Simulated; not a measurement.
# GaAs: single point

Aim: for GaAs, 2 runs in a chain (single point).

Computed with the unnamed code (DFT HSE06, scalar-relativistic, plane waves, PAW, unless a step's input says otherwise).

## (1) The starting structure

The structure is tetragonal, space group I-4m2 (No. 119). Conventional cell: a = 3.987 Å, b = 3.987 Å, c = 5.681 Å, α = 90.00°, β = 90.00°, γ = 90.00°. Around Ga (site symmetry -4m2) lie 4 As at 2.45 Å. As (site symmetry -4m2) has 4 Ga at 2.45 Å as nearest neighbours.

Structure file:

```cif
data_structure
_symmetry_space_group_name_H-M 'P 1'
_symmetry_Int_Tables_number 1
_cell_length_a 4.0023
_cell_length_b 4.0023
_cell_length_c 3.9873
_cell_angle_alpha 60.124
_cell_angle_beta 60.124
_cell_angle_gamma 59.752
_cell_volume 45.16
loop_
_atom_site_label
_atom_site_type_symbol
_atom_site_fract_x
_atom_site_fract_y
_atom_site_fract_z
_atom_site_occupancy
Ga1 Ga 0.00000 0.00000 0.00000 1
As1 As 0.25000 0.25000 0.25000 1
```

## (2) Single point: GaAs, no spin

Input file input.yaml:

```yaml
crystal:
  lattice:
    - [0.0, 2.81943375, 2.8406325]
    - [2.81943375, 0.0, 2.8406325]
    - [2.81943375, 2.81943375, 0.0]
  atoms:
    - { symbol: Ga, position: [0.0, 0.0, 0.0] }
    - { symbol: As, position: [0.25, 0.25, 0.25] }
scf:
  occupations: { method: gaussian, width: 0.01 }
  n_extra_bands: 4
output:
  eigenvalues: true
  efg: { quadrupole_moments_barn: { Ga: 0.171, As: 0.314 } }
  write_density: true
  write_potential: true
  elf: true
  volumetric_format: npy
hamiltonian:
  xc: hse06
kpoints:
  mp_grid: { grid: [10, 10, 10] }
basis:
  ecutwfc: 600
```

On the command line:

```console
$ dft run input.yaml --threads 8 --pin off --max-ram 24576MiB --backend cpu --events-out ev --progress --plain --runs-dir out
```

Standard output:

```text
Warning: RAYON_NUM_THREADS=8 ignored (pool sized by the plan → 8); use --threads N
scf.n_extra_bands = 4 over 14 filled bands (N_el = 28.0): the run solves 18 bands
Engine: dft, x86_64-unknown-linux-gnu
Pseudopotentials: kind: paw
Pseudopotential: Ga, paw, valence charge 13, recommended cutoff 420 eV (normal), Ga.paw
Pseudopotential: As, paw, valence charge 15, recommended cutoff 420 eV (normal), As.paw
Functional definition: HSE06
  parameter a = 0.25
  parameter omega = 0.11/bohr
  exchange = pbe_x - a*pbe_x_sr(omega) + a*exact_x_sr(omega)
  correlation = pbe_c
Crystal: 2 atoms, lattice volume = 45.162 Å³
Basis set: ecut = 600 eV, 1459 PW (Γ)
Bands: 18, of which v1, the nominal top of the filled ones, is band 14 counted from 1 (13 counted from 0)
Symmetry: 8 space group operations
Space group: I-4m2 (ITA 119), of the structure as read, at distance tolerance 3.6e-5 Å
k-points: 102 of 1000 (time reversal used)
Non-local potential: Ga, projectors of the file, l = 0: 2, l = 1: 2, l = 2: 3, l = 3: 1
Non-local potential: As, projectors of the file, l = 0: 2, l = 1: 2, l = 2: 3, l = 3: 1
PAW form: soft (Blöchl's): semilocal exchange-correlation on the pseudo side does not see the compensation charge
PAW frozen core: Ga, regenerated for the run's functional, and the local potential with it (the file was generated under x = pbe(κ = 0.804, μ = 0.2195149727645171), c = pbe(β = 0.06672455060314922))
PAW frozen core: As, regenerated for the run's functional, and the local potential with it (the file was generated under x = pbe(κ = 0.804, μ = 0.2195149727645171), c = pbe(β = 0.06672455060314922))
PAW one-centre angular grid: Ga, 590 points (default); XC on 64 Gauss nodes
PAW one-centre angular grid: As, 590 points (default); XC on 64 Gauss nodes
Initial density: superposition of atomic densities (neutral atoms: chi_scale 0, normalization atom), corrected by the library's trained network
Initial wavefunctions: pseudopotential atomic-orbital guess
Functional: x = pbe(κ = 0.804, μ = 0.2195149727645171), c = pbe(β = 0.06672455060314922), warm-up for x = pbe(κ = 0.804, μ = 0.2195149727645171) + 0.25 (exact − pbe) at short range (hse, ω = 0.20786987370883472 Å⁻¹), c = pbe(β = 0.06672455060314922); HSE06 as pw.x's `hse` composes it (authors' and Libxc's form: `xc: wpbeh`)
SCF iter   1: F=—  HF=-8639.840989 eV  |F-HF|=—  |Δ(HF+E_count)|=         —  Δρ=1.86e-3  dr2=2.98e-3  ethr=1.77e-3  ⟨swp⟩=6.2  Hψ=7180  notcnv=0
preconditioner: auto → none  [insulator: Δε(μ)=0.498 eV  Ē_g=15.497 eV  σ=0.010 eV  W_gap=1.00  n_scr=14 (ndim 8)  ℏωp=23.4 eV  f_vac=0.089  D(μ)=0.00/eV (n_scr^D=0)]
iter 2 solved again at ethr=7.15e-7 eV; its pass at ethr=1.07e-5 eV (dr2=2.00e-4 eV) is discarded
SCF iter   2: F=—  HF=-8639.840424 eV  |F-HF|=—  |Δ(HF+E_count)|=   5.65e-4  Δρ=5.60e-4  dr2=2.03e-4  ethr=7.15e-7  ⟨swp⟩=3.3  Hψ=8871  notcnv=0
SCF iter   3: F=—  HF=-8639.840410 eV  |F-HF|=—  |Δ(HF+E_count)|=   1.36e-5  Δρ=2.99e-4  dr2=4.44e-5  ethr=7.15e-7  ⟨swp⟩=4.0  Hψ=5038  notcnv=0
SCF iter   4: F=-8639.840431 eV  HF=-8639.840432 eV  |F-HF|=1.16e-6  |Δ(HF+E_count)|=   2.16e-5  Δρ=1.28e-4  dr2=1.03e-5  ethr=1.58e-7  ⟨swp⟩=3.0  Hψ=3942  notcnv=0
SCF 1 stopped early in 4 iterations: F = -8639.840431 eV  dr2 = 1.03e-5
Initial density: handed on by an earlier stage of this run
Initial wavefunctions: those handed on with the density
Functional: x = pbe(κ = 0.804, μ = 0.2195149727645171) + 0.25 (exact − pbe) at short range (hse, ω = 0.20786987370883472 Å⁻¹), c = pbe(β = 0.06672455060314922); HSE06 as pw.x's `hse` composes it (authors' and Libxc's form: `xc: wpbeh`)
Exchange kernel: α = 0.2500, screened, ω = 0.2079 Å⁻¹, Wigner–Seitz truncation, v(0) = 1046.9322 eV·Å³, q-mesh 10×10×10, nearest image of the exchange supercell L = 39.87 Å, pair-density grid 18×18×18, without the augmentation charges, whose exchange is taken in its separable form by FFT convolution over the k-point mesh (sized by the pseudopotential files, 27×27×27 at the most), smooth part of the exact exchange by density-matrix convolution
Frozen-core exchange: fock
SCF iter   1: F=—  HF=-8641.617179 eV  |F-HF|=—  |Δ(HF+E_count)|=         —  Δρ=1.31e-2  dr2=2.97e-2  ethr=3.68e-7  ⟨swp⟩=6.3  Hψ=9486  notcnv=0
preconditioner: auto → none  [insulator: Δε(μ)=1.286 eV  Ē_g=18.196 eV  σ=0.010 eV  W_gap=1.00  n_scr=14 (ndim 8)  ℏωp=23.4 eV  f_vac=0.081  D(μ)=0.00/eV (n_scr^D=0)]
SCF iter   2: F=—  HF=-8641.598108 eV  |F-HF|=—  |Δ(HF+E_count)|=   1.91e-2  Δρ=3.00e-3  dr2=2.44e-3  ethr=3.68e-7  ⟨swp⟩=5.0  Hψ=7402  notcnv=0
SCF iter   3: F=—  HF=-8641.607480 eV  |F-HF|=—  |Δ(HF+E_count)|=   9.37e-3  Δρ=3.30e-3  dr2=1.62e-3  ethr=3.68e-7  ⟨swp⟩=4.1  Hψ=7059  notcnv=0
SCF iter   4: F=—  HF=-8641.607319 eV  |F-HF|=—  |Δ(HF+E_count)|=   1.60e-4  Δρ=1.15e-3  dr2=2.59e-4  ethr=3.68e-7  ⟨swp⟩=4.0  Hψ=5648  notcnv=0
SCF iter   5: F=—  HF=-8641.607333 eV  |F-HF|=—  |Δ(HF+E_count)|=   1.37e-5  Δρ=3.84e-5  dr2=1.73e-5  ethr=3.68e-7  ⟨swp⟩=2.6  Hψ=3334  notcnv=0
SCF iter   6: F=—  HF=-8641.607544 eV  |F-HF|=—  |Δ(HF+E_count)|=   2.11e-4  Δρ=2.18e-4  dr2=8.96e-6  ethr=3.57e-9  ⟨swp⟩=4.8  Hψ=6676  notcnv=0
SCF iter   7: F=-8641.607537 eV  HF=-8641.607537 eV  |F-HF|=2.90e-7  |Δ(HF+E_count)|=   7.23e-6  Δρ=1.81e-5  dr2=2.78e-7  ethr=3.57e-9  ⟨swp⟩=4.0  Hψ=4864  notcnv=0
SCF 2 stopped early in 7 iterations: F = -8641.607537 eV  dr2 = 2.78e-7
hybrid outer 1: dexx = +1.087e-2 eV, tail = 5.87e-5 eV
Exchange kernel: α = 0.2500, screened, ω = 0.2079 Å⁻¹, Wigner–Seitz truncation, v(0) = 1046.9322 eV·Å³, q-mesh 10×10×10, nearest image of the exchange supercell L = 39.87 Å, pair-density grid 18×18×18, without the augmentation charges, whose exchange is taken in its separable form by FFT convolution over the k-point mesh (sized by the pseudopotential files, 27×27×27 at the most), smooth part of the exact exchange by density-matrix convolution
Frozen-core exchange: fock
SCF iter   1: F=—  HF=-8641.607548 eV  |F-HF|=—  |Δ(HF+E_count)|=         —  Δρ=7.32e-5  dr2=2.19e-6  ethr=1.05e-6  ⟨swp⟩=3.9  Hψ=4129  notcnv=0
preconditioner: auto → none  [insulator: Δε(μ)=1.393 eV  Ē_g=18.027 eV  σ=0.010 eV  W_gap=1.00  n_scr=14 (ndim 8)  ℏωp=23.4 eV  f_vac=0.081  D(μ)=0.00/eV (n_scr^D=0)]
SCF iter   2: F=—  HF=-8641.607549 eV  |F-HF|=—  |Δ(HF+E_count)|=   9.49e-7  Δρ=3.26e-5  dr2=3.86e-7  ethr=6.05e-9  ⟨swp⟩=4.0  Hψ=6110  notcnv=0
SCF iter   3: F=-8641.607550 eV  HF=-8641.607550 eV  |F-HF|=5.88e-8  |Δ(HF+E_count)|=   9.23e-7  Δρ=1.36e-5  dr2=8.22e-8  ethr=8.33e-10  ⟨swp⟩=3.2  Hψ=4830  notcnv=0  defer=2
SCF 3 converged in 3 iterations: F = -8641.607550 eV  dr2 = 8.22e-8
hybrid outer 2: dexx = +1.183e-6 eV, tail = 2.84e-7 eV, Δε = 2.91e-3 eV (about 2.93e-4 eV left of the loop's levels)
hybrid SCF converged: 2 outer / 10 inner (+4 warm-up), last move |dexx| = 1.18e-6 eV, tail = 2.84e-7 eV
Stability not checked: this state was not tested for a lower state beside it, because the functional holds exact exchange (a hybrid, or Hartree-Fock), whose exchange loop this test does not read (fock_operator; see scf.lower_state_search)
Free energy (F): -8641.607550 eV
Frozen-core exchange: fock
Harris-Foulkes:  -8641.607550 eV  (|F-HF|=5.88e-8)
Internal energy: -8641.607550 eV  (E = F + TS)
E sigma→0 (E₀):  -8641.607550 eV
Fermi energy:    8.495762 eV
--- Per-component energies (eV) ---
  E_band       = -387.696659
  E_kinetic    = 217.508112
  E_local      = -3919.440855  (includes V_loc(G=0)·N_el)
  E_nonlocal   = -244.052944
  E_hartree    = 1979.555378
  E_xc         = -119.366331
  E_vxc        = -109.978499  (∫ρ·V_xc dr)
  E_exx        = -109.356985  (= α·E_x^exact, valence–valence)
  E_paw        = -3746.704195  (= ΣΔE_a)
  E_vpaw       = -72.133111  (= ΣTr[D̂ρ^β])
  E_aug_tail   = -0.000003  (compensation charges beyond the density's cutoff)
  E_ewald      = -2699.101729
  E_core_change = -0.647998  (= ΣΔE_core)
  E_smearing   = -0.000000  (= −TS)
  E_closure    = -0.000000  (closes the sum)
  Σ components = -8641.607550   (vs F -8641.607550, Δ=0.00e0)
--- PAW observables at the nuclei: V_zz in 10²¹ V/m², potentials from the cell's mean, atoms counted from 1 ---
  atom   1  Ga V_zz =    -0.150576   η = 0.0000   by run symmetry: allowed   C_q = -0.6226 MHz
            electrostatic potential = -4131.535344 V   contact ρ = none
  atom   2  As V_zz =    +0.193896   η = 0.0000   by run symmetry: allowed   C_q = +1.4722 MHz
            electrostatic potential = -4515.173009 V   contact ρ = none
--- Band table (eV; the first three rows and the last of 102) ---
  k-point 0: bands = ["-30.7875", "-30.7875", "-30.7868", "-30.7762", "-30.7753", "-9.6494", "-9.6476", "-9.6476", "-9.5678", "-9.5663", "-6.1820", "7.7525", "7.7989", "7.7989", "9.1926", "12.3087", "12.3087", "12.3282"]
  k-point 1: bands = ["-30.7874", "-30.7874", "-30.7868", "-30.7761", "-30.7753", "-9.6535", "-9.6466", "-9.6455", "-9.5680", "-9.5664", "-6.0560", "6.3273", "7.5991", "7.6344", "10.0605", "12.5471", "12.5611", "12.5903"]
  k-point 2: bands = ["-30.7873", "-30.7872", "-30.7866", "-30.7761", "-30.7753", "-9.6669", "-9.6414", "-9.6403", "-9.5682", "-9.5665", "-5.6915", "4.3286", "7.2270", "7.2725", "10.1751", "13.0548", "13.0603", "13.8509"]
  k-point 101: bands = ["-30.7875", "-30.7858", "-30.7858", "-30.7765", "-30.7745", "-9.7302", "-9.6035", "-9.6035", "-9.5878", "-9.5577", "-3.4534", "0.3555", "4.9037", "4.9037", "9.8679", "10.1482", "19.3108", "19.3108"]
```

Wall time 43 s (8 threads of Intel Xeon Platinum 8259CL at 2.50GHz (Skylake/Cascade Lake), shared host); peak memory 11 GiB.

Axes a, b and c in the maps are those of this run's conventional cell (a, b, c = 3.987, 3.987, 5.681 Å).

Density in a lattice plane of the grid's cell (edges 3.99 and 5.68 Å, at 0.000 of the third edge), which holds Ga and As.

Values in e/Å³, 12 rows by 8 columns:
```
 7.02  1.36  0.20  0.08  0.05  0.08  0.20  1.35
 0.37  0.24  0.09  0.03  0.02  0.03  0.09  0.24
 0.12  0.09  0.05  0.02  0.02  0.02  0.05  0.09
 0.05  0.04  0.03  0.02  0.02  0.02  0.03  0.04
 0.02  0.03  0.03  0.04  0.05  0.04  0.03  0.03
 0.02  0.03  0.06  0.12  0.16  0.12  0.06  0.03
 0.02  0.05  0.14  0.37  0.58  0.37  0.14  0.05
 0.05  0.10  0.31  1.93  7.15  1.92  0.31  0.10
 0.12  0.19  0.50  6.76 31.61  6.77  0.50  0.19
 0.37  0.36  0.55  2.02  7.23  2.02  0.55  0.36
 7.02  1.39  0.46  0.49  0.58  0.49  0.46  1.41
52.69  5.87  0.38  0.19  0.14  0.19  0.38  5.87
```
Columns run along the first of these edges and rows up along the second, over one cell in 8 and 12 even steps from the bottom left corner. Atoms in the plane (fractional): Ga at (0.00, 0.00), As at (0.50, 0.25).

ELF in the same plane.

Values, 12 rows by 8 columns:
```
0.07 0.19 0.22 0.19 0.14 0.19 0.22 0.19
0.24 0.23 0.19 0.06 0.02 0.06 0.19 0.23
0.24 0.19 0.08 0.02 0.01 0.02 0.08 0.19
0.08 0.06 0.03 0.02 0.02 0.02 0.03 0.06
0.02 0.02 0.03 0.08 0.14 0.08 0.03 0.02
0.01 0.03 0.14 0.41 0.53 0.41 0.14 0.03
0.02 0.11 0.44 0.60 0.64 0.60 0.43 0.11
0.07 0.30 0.57 0.53 0.31 0.53 0.57 0.30
0.24 0.52 0.69 0.36 0.23 0.36 0.69 0.52
0.24 0.40 0.81 0.59 0.31 0.60 0.81 0.40
0.07 0.20 0.57 0.74 0.64 0.74 0.57 0.20
0.39 0.08 0.28 0.55 0.52 0.55 0.28 0.08
```
Columns run along the first of these edges and rows up along the second, over one cell in 8 and 12 even steps from the bottom left corner. Atoms in the plane (fractional): Ga at (0.00, 0.00), As at (0.50, 0.25).

Both are smooth fields of the valence electrons: close to the nuclei they are not physical.

Maxima of ELF outside the ion cores: 0.81 on the As–Ga line, 1.1 Å from As.

(Continued in part 2 of 2.)
